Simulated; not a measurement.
# HW2Br: from a guess to a relaxed structure, part 2 of 3

Aim: relax a trial structure of HW2Br and see where it ends.

DFT PBE, scalar-relativistic, plane waves, PAW. The steps go on from the part before.

## (4) Coarse relaxation, continued

The end of the coarse run is made exact in the group found at a tolerance of 0.06 Å and reduced to its primitive cell.

The input, input.yaml:

```yaml
crystal:
  lattice:
    - [4.769621997, 0.0, 0.0]
    - [-2.3848109985, 4.1306138158, 0.0]
    - [0.0, 0.0, 6.1993154761]
  atoms:
    - { symbol: H, position: [0.3333333333, 0.6666666667, 0.25] }
    - { symbol: H, position: [0.6666666667, 0.3333333333, 0.75] }
    - { symbol: W, position: [0.3333333333, 0.6666666667, 0.9567612646] }
    - { symbol: W, position: [0.6666666667, 0.3333333333, 0.4567612646] }
    - { symbol: W, position: [0.3333333333, 0.6666666667, 0.5432387354] }
    - { symbol: W, position: [0.6666666667, 0.3333333333, 0.0432387354] }
    - { symbol: Br, position: [0.0, 0.0, 0.0] }
    - { symbol: Br, position: [0.0, 0.0, 0.5] }
basis:
  ecutwfc: 420
kpoints:
  mp_grid: { grid: [6, 6, 4] }
hamiltonian:
  xc: pbe
scf:
  occupations: { method: gaussian, width: 0.1 }
  lower_state_search: "off"
output:
  forces: true
  stress: true
  eigenvalues: true
relax:
  adjacent_minimum: "off"
  f_tol: 0.04
  max_steps: 70
  cell: { stress_tol: 0.4 }
```

Started as:

```bash
> dft run input.yaml --threads 1 --pin off --max-ram 2560MiB --backend cpu --events-out ev --progress --plain --runs-dir out
```

The log of the run:

```text
Warning: RAYON_NUM_THREADS=1 ignored (pool sized by the plan → 1); use --threads N
Engine: dft, x86_64-unknown-linux-gnu
Pseudopotentials: kind: paw
Pseudopotential: H, paw, valence charge 1, recommended cutoff 420 eV (normal), H.paw
Pseudopotential: W, paw, valence charge 14, recommended cutoff 420 eV (normal), W.paw
Pseudopotential: Br, paw, valence charge 7, recommended cutoff 420 eV (normal), Br.paw
Functional definition: PBE
  parameter kappa = 0.804
  parameter beta = 0.06672455060314922
  exchange = pbe_x(kappa = kappa, mu = beta*pi^2/3)
  correlation = pbe_c(beta = beta)
Crystal: 8 atoms, lattice volume = 122.136 Å³
Basis set: ecut = 420 eV, 2367 PW (Γ), exchange–correlation on 64×64×90 points (8 copies of the dense FFT grid, shifted against one another)
Bands: 44, of which v1, the nominal top of the filled ones, is band 36 counted from 1 (35 counted from 0)
Symmetry: 24 space group operations
Space group: P63/mmc (ITA 194), of the structure as read, at distance tolerance 5.0e-5 Å
k-points: 21 of 144
Non-local potential: H, projectors of the file, l = 0: 2, l = 1: 1
Non-local potential: W, projectors of the file, l = 0: 3, l = 1: 2, l = 2: 2, l = 3: 1
Non-local potential: Br, projectors of the file, l = 0: 2, l = 1: 2, l = 2: 2
PAW form: soft (Blöchl's): semilocal exchange-correlation on the pseudo side does not see the compensation charge
PAW one-centre angular grid: H, 110 points (default); XC on 64 Gauss nodes
PAW one-centre angular grid: W, 590 points (default); XC on 64 Gauss nodes
PAW one-centre angular grid: Br, 110 points (default); XC on 64 Gauss nodes
Initial density: superposition of atomic densities (neutral atoms: chi_scale 0, normalization atom), corrected by the library's trained network
Initial wavefunctions: pseudopotential atomic-orbital guess
Functional: x = pbe(κ = 0.804, μ = 0.2195149727645171), c = pbe(β = 0.06672455060314922)
SCF iter   1: F=—  HF=-47128.408071 eV  |F-HF|=—  |Δ(HF+E_count)|=         —  Δρ=1.39e-2  dr2=4.63e-1  ethr=1.77e-3  ⟨swp⟩=6.2  Hψ=3845  notcnv=0  defer=2
preconditioner: auto → Kerker (q_TF=auto, 2.498 Å⁻¹)  [metal: Δε(μ)=0.017 eV  Ē_g=6.603 eV  σ=0.100 eV  W_gap=0.10  n_scr=22 (ndim 8)  ℏωp=21.3 eV  f_vac=0.000  D(μ)=3.33/eV (n_scr^D=22)]
SCF iter   2: F=—  HF=-47128.328856 eV  |F-HF|=—  |Δ(HF+E_count)|=   7.92e-2  Δρ=8.17e-3  dr2=1.84e-1  ethr=6.44e-4  ⟨swp⟩=1.1  Hψ=1096  notcnv=0  defer=2
SCF iter   3: F=—  HF=-47128.279409 eV  |F-HF|=—  |Δ(HF+E_count)|=   4.94e-2  Δρ=1.95e-3  dr2=5.20e-3  ethr=2.55e-4  ⟨swp⟩=2.1  Hψ=1365  notcnv=0  defer=2
SCF iter   4: F=—  HF=-47128.278341 eV  |F-HF|=—  |Δ(HF+E_count)|=   1.07e-3  Δρ=7.24e-4  dr2=1.88e-3  ethr=7.22e-6  ⟨swp⟩=2.5  Hψ=1484  notcnv=0  defer=36
SCF iter   5: F=—  HF=-47128.277891 eV  |F-HF|=—  |Δ(HF+E_count)|=   4.50e-4  Δρ=1.74e-4  dr2=2.57e-5  ethr=2.62e-6  ⟨swp⟩=2.0  Hψ=1258  notcnv=0  defer=36
SCF iter   6: F=—  HF=-47128.277927 eV  |F-HF|=—  |Δ(HF+E_count)|=   3.55e-5  Δρ=2.81e-5  dr2=8.66e-7  ethr=3.56e-8  ⟨swp⟩=2.6  Hψ=1310  notcnv=0  defer=39
SCF iter   7: F=-47128.277927 eV  HF=-47128.277927 eV  |F-HF|=6.05e-9  |Δ(HF+E_count)|=   5.90e-7  Δρ=6.38e-6  dr2=7.28e-8  ethr=1.39e-10  ⟨swp⟩=11.6  Hψ=4581  notcnv=0
SCF 1 converged in 7 iterations: F = -47128.277927 eV  dr2 = 7.28e-8
relax step   1: F+E_penalty+E_count = -47128.27792712 eV  Δ(F+E_penalty+E_count) = +0.000e0 eV  max|allowed force component| = 3.668e-1 eV/Å  Δτ_max = 0.0000 Å  P = +0.906 GPa  Ω = 122.136 Å³  (7 SCF iters, dr2 threshold 1.00e-7 eV, accepted)
Crystal: 8 atoms, lattice volume = 122.777 Å³
Basis set: ecut = 420 eV, 2391 PW (Γ), exchange–correlation on 64×64×90 points (8 copies of the dense FFT grid, shifted against one another)
Initial density: handed on by an earlier stage of this run
Initial wavefunctions: those handed on with the density
iter 1 solved again at ethr=5.77e-5 eV; its pass at ethr=3.10e-3 eV (dr2=4.16e-2 eV) is discarded
SCF iter   1: F=—  HF=-47128.386400 eV  |F-HF|=—  |Δ(HF+E_count)|=         —  Δρ=7.29e-3  dr2=4.26e-2  ethr=5.77e-5  ⟨swp⟩=1.9  Hψ=4857  notcnv=0
preconditioner: auto → Kerker (q_TF=auto, 2.496 Å⁻¹)  [metal: Δε(μ)=0.025 eV  Ē_g=6.509 eV  σ=0.100 eV  W_gap=0.14  n_scr=34 (ndim 8)  ℏωp=21.2 eV  f_vac=0.000  D(μ)=5.01/eV (n_scr^D=40)]
SCF iter   2: F=—  HF=-47128.381944 eV  |F-HF|=—  |Δ(HF+E_count)|=   4.46e-3  Δρ=4.19e-3  dr2=1.46e-2  ethr=5.77e-5  ⟨swp⟩=1.6  Hψ=944  notcnv=0
SCF iter   3: F=—  HF=-47128.380042 eV  |F-HF|=—  |Δ(HF+E_count)|=   1.90e-3  Δρ=3.94e-4  dr2=2.17e-4  ethr=2.03e-5  ⟨swp⟩=2.0  Hψ=1262  notcnv=0
SCF iter   4: F=—  HF=-47128.380059 eV  |F-HF|=—  |Δ(HF+E_count)|=   1.76e-5  Δρ=8.00e-5  dr2=1.45e-5  ethr=3.01e-7  ⟨swp⟩=2.2  Hψ=1347  notcnv=0
SCF iter   5: F=—  HF=-47128.380059 eV  |F-HF|=—  |Δ(HF+E_count)|=   1.99e-7  Δρ=2.55e-5  dr2=1.21e-6  ethr=2.01e-8  ⟨swp⟩=2.2  Hψ=1392  notcnv=0
SCF iter   6: F=-47128.380060 eV  HF=-47128.380060 eV  |F-HF|=9.02e-10  |Δ(HF+E_count)|=   9.12e-8  Δρ=6.30e-6  dr2=6.69e-8  ethr=1.11e-9  ⟨swp⟩=7.4  Hψ=3784  notcnv=0
SCF 2 converged in 6 iterations: F = -47128.380060 eV  dr2 = 6.69e-8
relax step   2: F+E_penalty+E_count = -47128.38005956 eV  Δ(F+E_penalty+E_count) = -1.021e-1 eV  max|allowed force component| = 7.998e-2 eV/Å  Δτ_max = 0.0292 Å  P = +0.656 GPa  Ω = 122.777 Å³  energy of the carried Pulay correction = -2.686e-4 eV  (6 SCF iters, dr2 threshold 8.00e-7 eV, accepted)
Crystal: 8 atoms, lattice volume = 123.903 Å³
Basis set: ecut = 420 eV, 2415 PW (Γ), exchange–correlation on 64×64×90 points (8 copies of the dense FFT grid, shifted against one another)
iter 1 solved again at ethr=9.91e-6 eV; its pass at ethr=3.10e-3 eV (dr2=7.13e-3 eV) is discarded
SCF iter   1: F=—  HF=-47128.383270 eV  |F-HF|=—  |Δ(HF+E_count)|=         —  Δρ=1.58e-3  dr2=6.42e-3  ethr=9.91e-6  ⟨swp⟩=2.0  Hψ=4154  notcnv=0
preconditioner: auto → Kerker (q_TF=auto, 2.492 Å⁻¹)  [metal: Δε(μ)=0.032 eV  Ē_g=6.497 eV  σ=0.100 eV  W_gap=0.18  n_scr=34 (ndim 8)  ℏωp=21.1 eV  f_vac=0.000  D(μ)=4.83/eV (n_scr^D=34)]
SCF iter   2: F=—  HF=-47128.382198 eV  |F-HF|=—  |Δ(HF+E_count)|=   1.07e-3  Δρ=8.91e-4  dr2=2.30e-3  ethr=8.92e-6  ⟨swp⟩=1.4  Hψ=954  notcnv=0
SCF iter   3: F=—  HF=-47128.381518 eV  |F-HF|=—  |Δ(HF+E_count)|=   6.80e-4  Δρ=1.81e-4  dr2=1.02e-4  ethr=3.20e-6  ⟨swp⟩=2.0  Hψ=1296  notcnv=0
SCF iter   4: F=—  HF=-47128.381504 eV  |F-HF|=—  |Δ(HF+E_count)|=   1.40e-5  Δρ=5.64e-5  dr2=4.47e-6  ethr=1.42e-7  ⟨swp⟩=2.0  Hψ=1305  notcnv=0
iter 5 did not close the SCF: its close was put off for the readings that it lacked (scf_convergence_deferred on its scf_iter line)
SCF iter   5: F=-47128.381504 eV  HF=-47128.381504 eV  |F-HF|=6.81e-8  |Δ(HF+E_count)|=   1.84e-7  Δρ=1.29e-5  dr2=2.44e-7  ethr=6.21e-9  ⟨swp⟩=2.2  Hψ=1322  notcnv=0
SCF iter   6: F=-47128.381504 eV  HF=-47128.381504 eV  |F-HF|=7.20e-10  |Δ(HF+E_count)|=   1.06e-7  Δρ=2.33e-6  dr2=6.74e-9  ethr=3.38e-10  ⟨swp⟩=4.6  Hψ=3772  notcnv=0
SCF 3 converged in 6 iterations: F = -47128.381504 eV  dr2 = 6.74e-9
relax step   3: F+E_penalty+E_count = -47128.38150405 eV  Δ(F+E_penalty+E_count) = -1.444e-3 eV  max|allowed force component| = 2.156e-2 eV/Å  Δτ_max = 0.0060 Å  P = -0.688 GPa  Ω = 123.903 Å³  energy of the carried Pulay correction = -7.369e-4 eV  (6 SCF iters, dr2 threshold 8.00e-7 eV, accepted)
Crystal: 8 atoms, lattice volume = 123.291 Å³
iter 1 solved again at ethr=1.84e-6 eV; its pass at ethr=3.10e-3 eV (dr2=1.32e-3 eV) is discarded
SCF iter   1: F=—  HF=-47128.383454 eV  |F-HF|=—  |Δ(HF+E_count)|=         —  Δρ=7.96e-4  dr2=1.28e-3  ethr=1.84e-6  ⟨swp⟩=2.1  Hψ=4016  notcnv=0
preconditioner: auto → Kerker (q_TF=auto, 2.494 Å⁻¹)  [metal: Δε(μ)=0.015 eV  Ē_g=6.500 eV  σ=0.100 eV  W_gap=0.08  n_scr=22 (ndim 8)  ℏωp=21.2 eV  f_vac=0.000  D(μ)=4.78/eV (n_scr^D=34)]
SCF iter   2: F=—  HF=-47128.383224 eV  |F-HF|=—  |Δ(HF+E_count)|=   2.30e-4  Δρ=4.45e-4  dr2=4.70e-4  ethr=1.78e-6  ⟨swp⟩=1.1  Hψ=927  notcnv=0
SCF iter   3: F=—  HF=-47128.383091 eV  |F-HF|=—  |Δ(HF+E_count)|=   1.33e-4  Δρ=8.44e-5  dr2=1.90e-5  ethr=6.53e-7  ⟨swp⟩=2.0  Hψ=1281  notcnv=0
iter 4 did not close the SCF: its close was put off for the readings that it lacked (scf_convergence_deferred on its scf_iter line)
SCF iter   4: F=-47128.383085 eV  HF=-47128.383085 eV  |F-HF|=1.72e-8  |Δ(HF+E_count)|=   5.55e-6  Δρ=2.28e-5  dr2=6.69e-7  ethr=2.63e-8  ⟨swp⟩=2.0  Hψ=1293  notcnv=0
iter 5 did not close the SCF: its close was put off for the readings that it lacked (scf_convergence_deferred on its scf_iter line)
SCF iter   5: F=-47128.383085 eV  HF=-47128.383085 eV  |F-HF|=1.22e-8  |Δ(HF+E_count)|=   7.32e-8  Δρ=5.28e-6  dr2=3.70e-8  ethr=9.29e-10  ⟨swp⟩=2.0  Hψ=1309  notcnv=0
SCF iter   6: F=-47128.383085 eV  HF=-47128.383085 eV  |F-HF|=4.44e-10  |Δ(HF+E_count)|=   1.61e-8  Δρ=1.13e-6  dr2=1.44e-9  ethr=5.14e-11  ⟨swp⟩=3.0  Hψ=2791  notcnv=0
SCF 4 converged in 6 iterations: F = -47128.383085 eV  dr2 = 1.44e-9
relax step   4: F+E_penalty+E_count = -47128.38308508 eV  Δ(F+E_penalty+E_count) = -1.581e-3 eV  max|allowed force component| = 1.497e-2 eV/Å  Δτ_max = 0.0028 Å  P = +0.032 GPa  Ω = 123.291 Å³  energy of the carried Pulay correction = -4.827e-4 eV  (6 SCF iters, dr2 threshold 8.00e-7 eV, accepted)
Initial wavefunctions: pseudopotential atomic-orbital guess (no wavefunctions were taken with the density)
iter 1 solved again at ethr=2.35e-7 eV; its pass at ethr=3.10e-3 eV (dr2=1.69e-4 eV) is discarded
SCF iter   1: F=—  HF=-47128.383632 eV  |F-HF|=—  |Δ(HF+E_count)|=         —  Δρ=1.61e-4  dr2=1.48e-6  ethr=2.35e-7  ⟨swp⟩=4.0  Hψ=6593  notcnv=0
preconditioner: auto → Kerker (q_TF=auto, 2.494 Å⁻¹)  [metal: Δε(μ)=0.023 eV  Ē_g=6.506 eV  σ=0.100 eV  W_gap=0.13  n_scr=22 (ndim 8)  ℏωp=21.2 eV  f_vac=0.000  D(μ)=4.76/eV (n_scr^D=34)]
SCF iter   2: F=—  HF=-47128.383748 eV  |F-HF|=—  |Δ(HF+E_count)|=   1.16e-4  Δρ=8.26e-5  dr2=4.00e-7  ethr=2.05e-9  ⟨swp⟩=2.7  Hψ=1610  notcnv=0
iter 3 did not close the SCF: its close was put off for the readings that it lacked (scf_convergence_deferred on its scf_iter line)
SCF iter   3: F=-47128.383783 eV  HF=-47128.383783 eV  |F-HF|=1.54e-9  |Δ(HF+E_count)|=   3.45e-5  Δρ=1.82e-6  dr2=1.16e-9  ethr=5.56e-10  ⟨swp⟩=2.1  Hψ=1269  notcnv=0
iter 4 did not close the SCF: its close was put off for the readings that it lacked (scf_convergence_deferred on its scf_iter line)
SCF iter   4: F=-47128.383783 eV  HF=-47128.383783 eV  |F-HF|=2.84e-10  |Δ(HF+E_count)|=   1.22e-9  Δρ=4.48e-7  dr2=9.60e-11  ethr=1.61e-12  ⟨swp⟩=2.9  Hψ=1824  notcnv=0
iter 5 did not close the SCF: its close was put off for the readings that it lacked (scf_convergence_deferred on its scf_iter line)
SCF iter   5: F=-47128.383783 eV  HF=-47128.383783 eV  |F-HF|=2.18e-11  |Δ(HF+E_count)|=  3.42e-10  Δρ=5.15e-8  dr2=3.61e-12  ethr=1.00e-12  ⟨swp⟩=1.0  Hψ=924  notcnv=0
iter 6 did not close the SCF: its close was put off for the readings that it lacked (scf_convergence_deferred on its scf_iter line)
SCF iter   6: F=-47128.383783 eV  HF=-47128.383783 eV  |F-HF|=3.64e-11  |Δ(HF+E_count)|=  3.64e-11  Δρ=1.50e-8  dr2=3.28e-13  ethr=1.00e-12  ⟨swp⟩=1.0  Hψ=925  notcnv=0
SCF iter   7: F=-47128.383783 eV  HF=-47128.383783 eV  |F-HF|=3.64e-11  |Δ(HF+E_count)|=  7.28e-12  Δρ=3.07e-9  dr2=1.16e-14  ethr=1.00e-12  ⟨swp⟩=2.0  Hψ=2117  notcnv=0
SCF 5 converged in 7 iterations: F = -47128.383783 eV  dr2 = 1.16e-14
relax step   5: F+E_penalty+E_count = -47128.38378284 eV  Δ(F+E_penalty+E_count) = -6.978e-4 eV  max|allowed force component| = 1.530e-2 eV/Å  Δτ_max = 0.0000 Å  P = +0.033 GPa  Ω = 123.291 Å³  stress off target by 4.04e-2 GPa  SCF on the basis re-selected at this cell (its energy is not comparable with the rows above)  (7 SCF iters)
basis re-selected at this cell: Δ(F+E_penalty+E_count) = -6.978e-4 eV, ΔP = +0.001 GPa vs the last step (what re-selecting the basis moved, of the pressure what is left beyond the Pulay correction that the steps carried, after the strain that the cell walked since its last selection, with what the two solves' SCF thresholds leave and, on support functions, any second-order correction that the steps lacked; it is no measure of the basis error at this ecutwfc). This SCF's stress stands 4.04e-2 GPa from its target on what of the cell is left free (relax.cell.stress_tol is 4.00e-1 GPa) and its largest allowed force component is 1.53e-2 eV/Å (relax.f_tol is 4.00e-2 eV/Å): within both
SCF converged after 7 iterations
Free energy (F): -47128.383783 eV
Harris-Foulkes:  -47128.383783 eV  (|F-HF|=3.64e-11)
Internal energy: -47128.359981 eV  (E = F + TS)
E sigma→0 (E₀):  -47128.371882 eV
Entropy (-TS):   -0.023802 eV (-2.975 meV/atom)
Fermi energy:    14.539507 eV
--- Per-component energies (eV) ---
  E_band       = -653.959518
  E_kinetic    = 2088.954708
  E_local      = -4137.768319  (includes V_loc(G=0)·N_el)
  E_nonlocal   = 155.662620
  E_hartree    = 1471.438432
  E_xc         = -1607.345075
  E_vxc        = -1176.831765  (∫ρ·V_xc dr)
  E_paw        = -38746.838074  (= ΣΔE_a)
  E_vpaw       = -526.851213  (= ΣTr[D̂ρ^β])
  E_aug_tail   = -0.002412  (compensation charges beyond the density's cutoff)
  E_ewald      = -6352.461862
  E_smearing   = -0.023802  (= −TS)
  E_closure    = 0.000000  (closes the sum)
  Σ components = -47128.383783   (vs F -47128.383783, Δ=0.00e0)
--- Forces (eV/Å), atoms counted from 1 ---
  atom   1  H      0.00000000    -0.00000000    -0.00000000
  atom   2  H     -0.00000000     0.00000000     0.00000000
  atom   3  W      0.00000000    -0.00000000    -0.01530263
  atom   4  W      0.00000000     0.00000000    -0.01530263
  atom   5  W     -0.00000000    -0.00000000     0.01530263
  atom   6  W      0.00000000     0.00000000     0.01530263
  atom   7  Br    -0.00000000     0.00000000     0.00000000
  atom   8  Br     0.00000000    -0.00000000     0.00000000
  max |Σ_I F_I| component: 6.94e-18 eV/Å
--- Stress (GPa, compression-positive) ---
        0.040361      -0.000000      -0.000000
        0.000000       0.040361      -0.000000
       -0.000000      -0.000000       0.017600
  P = ⅓ Tr σ = 0.0328 GPa (0.328 kbar)
--- Band table (eV; the first three rows and the last of 21) ---
  k-point 0: bands = ["-59.2567", "-59.2023", "-59.1851", "-59.1307", "-23.8267", "-23.7696", "-23.7696", "-23.7550", "-23.6904", "-23.6904", "-23.3038", "-23.3038", "-23.2272", "-23.2272", "-23.1236", "-23.0690", "-3.2923", "-2.6086", "7.2987", "7.3350", "7.3350", "7.6092", "8.0206", "8.0206", "9.8406", "11.7996", "12.1940", "12.1940", "12.5108", "12.5108", "12.5900", "12.7983", "13.7122", "13.7122", "14.7275", "14.7561", "14.7561", "15.7638", "15.7638", "17.2100", "17.4183", "17.4183", "17.4503", "18.3880"]
  k-point 1: bands = ["-59.2520", "-59.2189", "-59.1685", "-59.1355", "-23.8068", "-23.7594", "-23.7594", "-23.7547", "-23.7038", "-23.7038", "-23.2908", "-23.2908", "-23.2370", "-23.2370", "-23.1278", "-23.0878", "-3.2020", "-2.7203", "7.4219", "7.4219", "7.6287", "7.8928", "7.9033", "7.9033", "10.1945", "11.2182", "12.4301", "12.4301", "12.4549", "12.6992", "12.6992", "12.7178", "13.5492", "13.5492", "13.7852", "14.0690", "14.0690", "14.6345", "16.1737", "16.1737", "17.1880", "17.1880", "18.4545", "18.4545"]
  k-point 2: bands = ["-59.2385", "-59.2385", "-59.1489", "-59.1489", "-23.7704", "-23.7704", "-23.7331", "-23.7331", "-23.7331", "-23.7331", "-23.2624", "-23.2624", "-23.2624", "-23.2624", "-23.1195", "-23.1195", "-2.9718", "-2.9718", "7.6479", "7.6479", "7.6479", "7.6479", "8.1661", "8.1661", "10.5637", "10.5637", "12.6168", "12.6168", "13.0572", "13.0572", "13.0572", "13.0572", "13.0694", "13.0694", "13.1856", "13.1856", "13.1856", "13.1856", "16.6990", "16.6990", "16.6990", "16.6990", "18.5885", "18.5885"]
  k-point 20: bands = ["-59.2206", "-59.2206", "-59.1670", "-59.1670", "-23.8040", "-23.8040", "-23.7917", "-23.7917", "-23.5600", "-23.5600", "-23.4394", "-23.4394", "-23.1944", "-23.1944", "-23.0990", "-23.0990", "-2.7242", "-2.7242", "7.3815", "7.3815", "7.4240", "7.4240", "9.2491", "9.2491", "9.4131", "9.4131", "12.1967", "12.1967", "12.3884", "12.3884", "12.5909", "12.5909", "12.9482", "12.9482", "13.7935", "13.7935", "14.1571", "14.1571", "15.0607", "15.0607", "16.1938", "16.1938", "18.0474", "18.0474"]
--- Relaxed structure (4 steps of the walk, 4 accepted, 1 SCFs on fresh bases) ---
  F+E_penalty+E_count = -47128.38378284 eV   max|allowed force component| = 1.530e-2 eV/Å   (the final SCF, on the basis selected at the relaxed cell)
  cell:  # Å, volume = 123.2906 Å³
    - [4.717281441552157, 0.0, -1.8540602911617345e-18]
    - [-2.3586407207760787, 4.085285565185045, 9.270301455808673e-19]
    - [-2.4098145857097076e-18, 0.0, 6.397579186007505]
  atoms:
    - { symbol: H, position: [0.3333333333333333, 0.6666666666666666, 0.25000000000000006] }
    - { symbol: H, position: [0.6666666666666666, 0.3333333333333333, 0.7500000000000001] }
    - { symbol: W, position: [0.3333333333333333, 0.6666666666666666, 0.9534821219876546] }
    - { symbol: W, position: [0.6666666666666666, 0.3333333333333333, 0.4534821219876547] }
    - { symbol: W, position: [0.3333333333333333, 0.6666666666666666, 0.5465178780123454] }
    - { symbol: W, position: [0.6666666666666666, 0.3333333333333333, 0.046517878012345366] }
    - { symbol: Br, position: [-3.5320743829243326e-34, 4.480443799524586e-35, -2.098687527676997e-19] }
    - { symbol: Br, position: [-2.8888949165808538e-34, 7.588827573720504e-35, 0.5000000000000001] }
```

Wall time 22 s (1 thread of Intel Xeon Platinum 8488C (Sapphire Rapids), shared host); peak memory 0.5 GiB.

The steps of the relaxation:

```
step  E - E(step 1) (eV/cell)  largest force component (eV/Å)  pressure (GPa)  volume (Å³)
   1                   0.0000                          0.3668            0.91       122.14
   2                  -0.1021                          0.0800            0.66       122.78
   3                  -0.1036                          0.0216           -0.69       123.90
   4                  -0.1052                          0.0150            0.03       123.29
   5                  -0.1059                          0.0153            0.03       123.29
```

Step 1 is the start. Step 5 repeats the geometry before it on a plane-wave basis chosen anew for that cell, so its energy need not be comparable with the rows above.

|  | before | after | change |
| --- | --- | --- | --- |
| a (Å) | 4.770 | 4.717 | -1.1 % |
| b (Å) | 4.770 | 4.717 | -1.1 % |
| c (Å) | 6.199 | 6.398 | +3.2 % |
| volume (Å³/atom) | 15.27 | 15.41 | +0.9 % |
| shortest distance (Å) | 1.818 | 1.897 | +4.4 % |
| space group (0.01 Å) | P6_3/mmc | P6_3/mmc | same |

The run keeps the 24 symmetry operations of the start, so it could not have lowered the symmetry.

(Continued in part 3 of 3.)
